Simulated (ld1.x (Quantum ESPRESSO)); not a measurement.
# Co: generating and testing a PAW potential, part 2 of 2

Task: generate the file, and judge it by its errors in other configurations, its logarithmic derivatives, its ghosts and its cutoff.

ld1.x (Quantum ESPRESSO) 7.5; PBEsol, scalar-relativistic. The steps go on from the part before.

## 3. Configuration tests

Input file Co.test.in:

```
 &input
   title='Co', zed=27., rel=1, dft='PBESOL', iswitch=2,
   config='[Ar] 3d7 4s2 4p0'
 /
 &test
   file_pseudo='Co.UPF', nconf=8,
   configts(1)='3s2 3p6 3d7 4s2 4p0',
   configts(2)='3s2 3p6 3d7 4s1 4p0',
   configts(3)='3s2 3p6 3d7 4s0 4p0',
   configts(4)='3s2 3p6 3d6 4s0 4p0',
   configts(5)='3s2 3p6 3d8 4s0 4p0',
   configts(6)='3s2 3p6 3d6 4s2 4p1',
   configts(7)='3s2 3p6 3d7 4s1 4p1',
   configts(8)='3s2 3p6 3d5 4s0 4p0'
 /
```

Command:

```
$ ld1.x < Co.test.in > Co.test.out
```

Co.test.out, the pseudopotential blocks, each with the warnings that came before it:

```text
     ---------------------- Testing the pseudopotential ----------------------

     Co
     scalar relativistic calculation

     atomic number is 27.00   valence charge is 17.00
     dft =SLA  PW   PSX  PSC   lsd =0 sic =0 latt =0  beta=0.20 tr2=1.0E-14
     mesh =1193 r(mesh) =  99.89935 xmin = -7.00 dx = 0.01250

     n l     nl             e AE (Ry)        e PS (Ry)    De AE-PS (Ry)
     1 0     3S   1( 2.00)       -7.50696       -7.50688       -0.00008
     2 1     3P   1( 6.00)       -4.81492       -4.81482       -0.00010
     3 2     3D   1( 7.00)       -0.60486       -0.60476       -0.00010
     2 0     4S   1( 2.00)       -0.40343       -0.40343        0.00001
     3 1     4P   1( 0.00)       -0.09167       -0.09167       -0.00000

     eps = 2.8E-15  iter =  9

     Etot =   -2783.805460 Ry,   -1391.902730 Ha,  -37875.602796 eV
     Etotps =  -373.599372 Ry,    -186.799686 Ha,   -5083.078411 eV

     Ekin =     327.819603 Ry,     163.909801 Ha,    4460.212915 eV
     Encl =    -836.467893 Ry,    -418.233947 Ha,  -11380.725464 eV
     Ehrt =     251.135400 Ry,     125.567700 Ha,    3416.871181 eV
     Ecxc =    -116.086481 Ry,     -58.043241 Ha,   -1579.437043 eV
     (Ecc =      -0.059350 Ry,      -0.029675 Ha,      -0.807495 eV)

     ---------------------- End of pseudopotential test ----------------------

     Warning: n=2, l=1 expected 0 nodes, found 1
     ---------------------- Testing the pseudopotential ----------------------

     Co
     [...]
     n l     nl             e AE (Ry)        e PS (Ry)    De AE-PS (Ry)
     1 0     3S   1( 2.00)       -8.15564       -8.16171        0.00607  !
     2 1     3P   1( 6.00)       -5.46461       -5.47319        0.00858  !
     3 2     3D   1( 7.00)       -1.24860       -1.25953        0.01093  !
     2 0     4S   1( 1.00)       -0.93769       -0.93493       -0.00275
     3 1     4P   1( 0.00)       -0.54515       -0.54374       -0.00141

     eps = 4.5E-15  iter = 26

     Etot =   -2783.140642 Ry,   -1391.570321 Ha,  -37866.557492 eV
     Etotps =  -372.935789 Ry,    -186.467895 Ha,   -5074.049906 eV
     dEtot_ae =       0.664818 Ry
     dEtot_ps =       0.663583 Ry,   Delta E=       0.001235 Ry

     [...]
     ---------------------- End of pseudopotential test ----------------------

     ---------------------- Testing the pseudopotential ----------------------

     Co
     [...]
     n l     nl             e AE (Ry)        e PS (Ry)    De AE-PS (Ry)
     1 0     3S   1( 2.00)       -8.90546       -8.91418        0.00872  !
     2 1     3P   1( 6.00)       -6.21507       -6.22606        0.01098  !
     3 2     3D   1( 7.00)       -1.98701       -2.00143        0.01442  !
     2 0     4S   1( 0.00)       -1.52376       -1.52004       -0.00372
     3 1     4P   1( 0.00)       -1.06215       -1.05826       -0.00389

     eps = 8.5E-16  iter = 20

     Etot =   -2781.913433 Ry,   -1390.956717 Ha,  -37849.860468 eV
     Etotps =  -371.712120 Ry,    -185.856060 Ha,   -5057.401029 eV
     dEtot_ae =       1.892026 Ry
     dEtot_ps =       1.887253 Ry,   Delta E=       0.004773 Ry

     [...]
     ---------------------- End of pseudopotential test ----------------------

     BEWARE! Errors in PS-KS equations
     Warning: n=1, l=0 expected 0 nodes, found 1
     Warning: n=2, l=0 expected 1 nodes, found 2
     Warning: n=3, l=1 expected 1 nodes, found 3
     ---------------------- Testing the pseudopotential ----------------------

     Co
     [...]
     n l     nl             e AE (Ry)        e PS (Ry)    De AE-PS (Ry)
     1 0     3S   1( 2.00)      -10.32140      -10.32140        0.00000
     2 1     3P   1( 6.00)       -7.61363       -7.61363        0.00000
     3 2     3D   1( 6.00)       -3.31702       -3.31702        0.00000
     2 0     4S   1( 0.00)       -2.36080       -2.36080        0.00000
     3 1     4P   1( 0.00)       -1.80280       -1.80280        0.00000

     eps = 5.5E-28  iter =  3

     Etot =   -2779.279464 Ry,   -1389.639732 Ha,  -37814.023495 eV
     Etotps =  -167.820596 Ry,     -83.910298 Ha,   -2283.315526 eV
     dEtot_ae =       4.525995 Ry
     dEtot_ps =     205.778777 Ry,   Delta E=    -201.252781 Ry

     [...]
     ---------------------- End of pseudopotential test ----------------------

     BEWARE! Errors in PS-KS equations
     ---------------------- Testing the pseudopotential ----------------------

     Co
     [...]
     n l     nl             e AE (Ry)        e PS (Ry)    De AE-PS (Ry)
     1 0     3S   1( 2.00)       -7.73979       -7.09315       -0.64664  !
     2 1     3P   1( 6.00)       -5.06032       -4.42417       -0.63615  !
     3 2     3D   1( 8.00)       -0.89828       -0.88041       -0.01787  !
     2 0     4S   1( 0.00)       -0.81196       -0.81196        0.00000
     3 1     4P   1( 0.00)       -0.45747       -0.45747        0.00000

     eps = 6.3E-15  iter = 18

     Etot =   -2783.333427 Ry,   -1391.666714 Ha,  -37869.180467 eV
     Etotps =  -129.368514 Ry,     -64.684257 Ha,   -1760.148303 eV
     dEtot_ae =       0.472033 Ry
     dEtot_ps =     244.230858 Ry,   Delta E=    -243.758826 Ry

     [...]
     ---------------------- End of pseudopotential test ----------------------
```

5 tests gave no usable energy difference (3s2 3p6 3d6 4s0 4p0; 3s2 3p6 3d8 4s0 4p0; 3s2 3p6 3d6 4s2 4p1; 3s2 3p6 3d7 4s1 4p1; others); the test run stopped with "negative rho".

Excitation and ionisation energies from 3s2 3p6 3d7 4s2 4p0, with the error of the potential. A star marks tests that logged a warning.

```tsv
valence configuration	charge	ΔE all-electron (eV)	error AE − PS (meV)
3s2 3p6 3d7 4s1 4p0 *	+1	9.045	+17
3s2 3p6 3d7 4s0 4p0	+2	25.742	+65
```

## 4. Scattering by logarithmic derivatives

Taken from the files of the generation run. The phase is arctan(r·u′/u) with u = r·R, unwrapped, with energies in Ry. A pole is an energy at which the radial function vanishes at the test radius. The pseudo phase is shifted by a multiple of π to meet the all-electron one at the reference energy. Levels narrower than the energy grid can be missing from the poles. The last column is the largest difference on the grid between −1 and +1 Ry.

| channel | radius (bohr) | reference (Ry) | poles AE | poles PS | window around the reference with phases within 0.05 rad (Ry) | largest difference near zero (rad) |
| --- | --- | --- | --- | --- | --- | --- |
| s | 1.80 | -0.40 | -7.38 | -7.38 | the whole range | 0.006 |
| p | 1.80 | -0.09 | -4.60 | -4.60 | the whole range | 0.000 |
| d | 1.80 | -0.60 | -0.04 | -0.04 | the whole range | 0.000 |

Phases (rad) along the scan:

```
E (Ry)    s AE    s PS    d AE    d PS
-10.00   1.364   1.364   1.397   1.397
 -9.52   1.353   1.353   1.392   1.392
 -9.04   1.338   1.338   1.388   1.387
 -8.56   1.313   1.313   1.383   1.383
 -8.08   1.248   1.248   1.377   1.377
 -7.60  -0.573  -0.573   1.371   1.371
 -7.12  -1.688  -1.689   1.365   1.364
 -6.64  -1.749  -1.749   1.357   1.357
 -6.16  -1.777  -1.777   1.349   1.349
 -5.68  -1.797  -1.798   1.340   1.339
 -5.20  -1.816  -1.816   1.329   1.329
 -4.72  -1.835  -1.835   1.316   1.316
 -4.24  -1.855  -1.856   1.301   1.301
 -3.76  -1.878  -1.879   1.282   1.282
 -3.28  -1.906  -1.906   1.259   1.258
 -2.80  -1.939  -1.939   1.226   1.226
 -2.32  -1.980  -1.981   1.178   1.178
 -1.84  -2.035  -2.035   1.094   1.093
 -1.36  -2.109  -2.110   0.894   0.894
 -0.88  -2.216  -2.216  -0.004  -0.004
 -0.40  -2.379  -2.379  -1.326  -1.326
  0.08  -2.639  -2.640  -1.615  -1.615
  0.56  -3.042  -3.045  -1.733  -1.733
  1.04  -3.523  -3.532  -1.812  -1.812
  1.52  -3.912  -3.923  -1.882  -1.882
  2.00  -4.161  -4.173  -1.960  -1.960
  2.48  -4.317  -4.330  -2.059  -2.059
  2.96  -4.421  -4.435  -2.201  -2.201
  3.44  -4.493  -4.508  -2.426  -2.427
  3.92  -4.547  -4.564  -2.805  -2.805
  4.40  -4.589  -4.607  -3.341  -3.340
  4.88  -4.623  -4.644  -3.820  -3.819
```

## 5. Plane-wave convergence, by spherical Bessel functions

This step uses the generator's waves and projectors in a separate script. Basis: spherical Bessel functions vanishing at 20 bohr, q² up to the cutoff; potential fixed at the reference.

All-electron valence levels (Ry): 3s -7.5070, 4s -0.4034, 3p -4.8149, 4p -0.0917, 3d -0.6049. The lowest levels of each channel (Ry) by cutoff; the last column sums, over occupied levels, occupation times the distance from the level at 400 Ry. A positive value at high cutoff is not a bound level.

```csv
cutoff (Ry),s #1,s #2,p #1,p #2,d #1,f #1,Σ f·Δε (mRy)
8,-7.0423,-0.2659,-3.1291,-0.0267,0.0220,0.1126,15712.9
18,-7.4820,-0.3311,-4.5847,-0.0587,-0.5145,0.1126,2214.1
30,-7.5061,-0.3729,-4.7947,-0.0697,-0.5971,0.1126,244.0
50,-7.5069,-0.4037,-4.8142,-0.0839,-0.6049,0.1126,9.1
70,-7.5070,-0.4040,-4.8148,-0.0915,-0.6053,0.1126,2.3
90,-7.5070,-0.4041,-4.8150,-0.0917,-0.6053,0.1126,0.9
110,-7.5070,-0.4041,-4.8150,-0.0918,-0.6053,0.1126,0.3
400,-7.5070,-0.4042,-4.8151,-0.0919,-0.6054,0.1126,0.0
```

The sum stays within 10 mRy from 50 Ry and within 1 mRy from 90 Ry. The sum leaves out empty levels, which can need more. Ghost test: no level below the all-electron spectrum of its channel (s, p, d, f tested).

## 6. Summary of results

What follows sums up all 2 parts.

```
                                                quantity                                                value
               cutoffs for 10 and 1 mRy, occupied levels                                      50 Ry and 90 Ry
                                            bound ghosts                                           none found
                            largest test error (AE − PS)  +65 meV, for 3s2 3p6 3d7 4s0 4p0 (5 tests unsolved)
largest phase difference near zero energy, channels read                                            0.006 rad
         lowest eigenvalue of the overlap (Bessel basis)                                            0.112 (p)
```

What this shows: The worst unpolarised test, 3s2 3p6 3d7 4s0 4p0, is off by 65 meV on 25.7 eV; by total energies transferability rates as fair where solved. The test run broke off, so later configurations gave nothing; the verdict rests on few tests. The potential is of middling hardness: the looser tolerance needs 50 Ry. The Bessel-basis test finds no level below the valence levels. Near zero energy the phases of the channels with partial waves agree within 0.006 rad. All of this concerns the isolated atom, not yet a solid.

Time and hardware: the run behind this needed 4.4 s (wall time) on one thread of Intel Xeon Platinum 8488C. The machine was shared, so the time is rough.
